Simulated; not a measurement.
# MnGa4: the cost of one run

Program: an electronic-structure code. Level of theory: DFT r²SCAN, scalar-relativistic, plane waves, PAW. These are calculated values, not measurements.

## 1. The starting structure

It takes space group Im-3m (No. 229, cubic). Conventional cell: a = 5.547 Å, b = 5.547 Å, c = 5.547 Å, α = 90.00°, β = 90.00°, γ = 90.00°. Mn (site symmetry m-3m) is surrounded by 8 Ga at 2.40 Å. Ga (site symmetry -3m) is surrounded by 2 Mn at 2.40 Å.

Structure file:

```
Mn Ga
1.0
    -2.77370    2.77370    2.77370
     2.77370   -2.77370    2.77370
     2.77370    2.77370   -2.77370
Mn Ga
1 4
Cartesian
  0.0000 0.0000 0.0000
  1.3868 1.3868 -1.3868
  1.3868 -1.3868 1.3868
  -1.3868 1.3868 1.3868
  1.3868 1.3868 1.3868
```

This cell comes from an earlier session at r²SCAN: 17.071 Å³/atom at 0.00 GPa, on a 10×10×10 mesh.

## 2. Ferromagnetic, larger cell

input.yaml reads:

```yaml
crystal:
  lattice:
    - [5.5473979518, 0.0, 0.0]
    - [0.0, 5.5473979518, 0.0]
    - [0.0, 0.0, 5.5473979518]
  atoms:
    - { symbol: Mn, position: [0.0, 0.0, 0.0], spin: 3.5 }
    - { symbol: Ga, position: [0.25, 0.25, -0.25] }
    - { symbol: Ga, position: [0.25, -0.25, 0.25] }
    - { symbol: Ga, position: [-0.25, 0.25, 0.25] }
    - { symbol: Ga, position: [0.25, 0.25, 0.25] }
    - { symbol: Mn, position: [0.5, 0.5, 0.5], spin: 3.5 }
    - { symbol: Ga, position: [0.75, 0.75, 0.25] }
    - { symbol: Ga, position: [0.75, 0.25, 0.75] }
    - { symbol: Ga, position: [0.25, 0.75, 0.75] }
    - { symbol: Ga, position: [0.75, 0.75, 0.75] }
basis:
  ecutwfc: 500
  ecutrho_ratio: 4
kpoints:
  mp_grid: { grid: [6, 6, 6] }
hamiltonian:
  xc: r2scan
scf:
  occupations: { method: gaussian, width: 0.05 }
  lower_state_search: "off"
output:
  forces: true
  stress: true
  eigenvalues: true
  populations: true
magnetization:
  spin_polarized: true
```

Run with:

```console
$ dft run input.yaml --threads 2 --pin off --max-ram 5120MiB --backend cpu --events-out ev --progress --plain --runs-dir out
```

**Question.** How long does this run take on 2 threads of Intel Xeon 6975P-C (Granite Rapids), shared host, and how much memory does it need?

About 46 s, with a peak of 1.3 GiB.
